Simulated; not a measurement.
# AlBrH2S: atomisation energy, by script

How much energy holds AlBrH2S together? Aim: an atomisation energy, for AlBrH2S, run from a script. SMILES: [SH][AlH][Br].

All numbers are computed with an electronic-structure code through its Python package. Level of theory: CCSD(T)/cc-pVDZ.

## (1) Starting point

Bond lengths: S1–Al2 2.230 Å, Al2–Br3 2.362 Å, S1–H4 1.455 Å, Al2–H5 1.583 Å. Angles: S1–Al2–Br3 118.8°, S1–Al2–H5 121.0°, Br3–Al2–H5 120.2°, Al2–S1–H4 89.0°.

The script holds or builds the structure itself.

## (2) The code

Input file run_tae.py:

```python
"""Energy to split AlBrH2S into its atoms."""

from collections import Counter

import dft as az


def single_point(molecule, charge=0, unpaired=0):
    calc = molecule.calculation().basis(gaussian="cc-pVDZ").correlation("CCSD(T)")
    if charge:
        calc = calc.charge(charge)
    if unpaired:
        calc = calc.spin("collinear", total=unpaired)
    return calc.run(threads=1).report["free_energy_ev"]

geometry = (
    az.Crystal.molecule()
    .atom("S", [-1.5924, -0.7308, 0.1593])
    .atom("Al", [0.5172, -0.022, 0.2952])
    .atom("Br", [2.0494, -0.677, -1.3794])
    .atom("H", [-1.9164, 0.4598, -0.6111])
    .atom("H", [0.9921, 0.8963, 1.4946])
)

# unpaired electrons of the ground-state atoms
unpaired = {"S": 2, "Al": 1, "Br": 1, "H": 1}
counts = Counter(site.symbol for site in geometry.cartesian_sites)
atom_energy = {s: single_point(az.Crystal.molecule().atom(s, (0, 0, 0)), 0, unpaired[s]) for s in counts}
whole = single_point(geometry, 0, 0)
for s, e in atom_energy.items():
    print(f"{s:2s} x{counts[s]}  {e:14.5f} eV")
print(f"AlBrH2S: {whole:.5f} eV")
split = sum(counts[s] * e for s, e in atom_energy.items()) - whole
print(f"atomisation energy (no zero-point term): {96.485332 * split:.1f} kJ/mol, {split / sum(counts.values()):.3f} eV an atom")
```

## (3) The calls as engine input

The engine receives this input (first run):

```yaml
crystal:
  periodic: [false, false, false]
  atoms:
    - { symbol: S, position_ang: [0.0, 0.0, 0.0] }
basis:
  gaussian:
    orbitals: cc-pVDZ
magnetization:
  spin_polarized: true
  initial_magnetization: 2.0
correlation:
  method: ccsd_t
```

## (4) Launch

Command:

```console
python run_tae.py
```

Log:

```text
S  x1    -10819.26220 eV
Al x1     -6583.01307 eV
Br x1    -70000.94230 eV
H  x2       -13.58606 eV
AlBrH2S: -87442.88165 eV
atomisation energy (no zero-point term): 1205.3 kJ/mol, 2.498 eV an atom
```

Wall time 3.6 s (1 thread of INTEL XEON PLATINUM 8581C at 2.10GHz (Emerald Rapids), shared host); peak memory 0.24 GiB.

## (5) Inputs of later runs

The engine's inputs for some of the other runs:

Run 2, against run 1:

```diff
@@ -4 +4 @@
-    - { symbol: S, position_ang: [0.0, 0.0, 0.0] }
+    - { symbol: Al, position_ang: [0.0, 0.0, 0.0] }
@@ -10 +10 @@
-  initial_magnetization: 2.0
+  initial_magnetization: 1.0
```

Run 3, against run 1:

```diff
@@ -4 +4 @@
-    - { symbol: S, position_ang: [0.0, 0.0, 0.0] }
+    - { symbol: Br, position_ang: [0.0, 0.0, 0.0] }
@@ -10 +10 @@
-  initial_magnetization: 2.0
+  initial_magnetization: 1.0
```

Run 5, against run 1:

```diff
@@ -4 +4,5 @@
-    - { symbol: S, position_ang: [0.0, 0.0, 0.0] }
+    - { symbol: S, position_ang: [-1.5924, -0.7308, 0.1593] }
+    - { symbol: Al, position_ang: [0.5172, -0.022, 0.2952] }
+    - { symbol: Br, position_ang: [2.0494, -0.677, -1.3794] }
+    - { symbol: H, position_ang: [-1.9164, 0.4598, -0.6111] }
+    - { symbol: H, position_ang: [0.9921, 0.8963, 1.4946] }
@@ -8,3 +11,0 @@
-magnetization:
-  spin_polarized: true
-  initial_magnetization: 2.0
```

Lines on the test bed's own set-up are left out of the output.

## (6) Run by run

The 5 runs, in the order started:

| run | system | unpaired or total moment | energy (eV) | <S²> | iterations in all | CPU time (s) |
| --- | --- | --- | --- | --- | --- | --- |
| 1 | S | 2 | -10819.2622 | 2.01 | 76 | 0.21 |
| 2 | Al | 1 | -6583.0131 | 0.76 | 87 | 0.15 |
| 3 | Br | 1 | -70000.9423 | 0.76 | 66 | 0.5 |
| 4 | H | 1 | -13.5861 | 0.75 | 12 | 0.06 |
| 5 | AlBrH2S | not set | -87442.8817 | 0.00 | 16 | 2.2 |

Totals carry meaning only in balanced differences at one level of theory.

## (7) Results

```
                         quantity          value
atomisation energy, no zero point  1205.3 kJ/mol
                    runs compared              5
```

What this shows: Zero-point motion and spin-orbit terms of the atoms are left out, and both would lower it. 1205.3 kJ/mol from the electronic energies, without the zero-point term. The geometry is a force-field or estimated start, not a minimum of this method, and the basis set is short of its limit. All parts are taken at fixed geometry, without zero-point energy. In double-zeta sets correlated atomisation energies come out some 10 to 15 % low. For Al to Cl the sets with a tight d function, cc-pV(X+d)Z, are usual. The spin-orbit lowering of heavy atoms is left out.
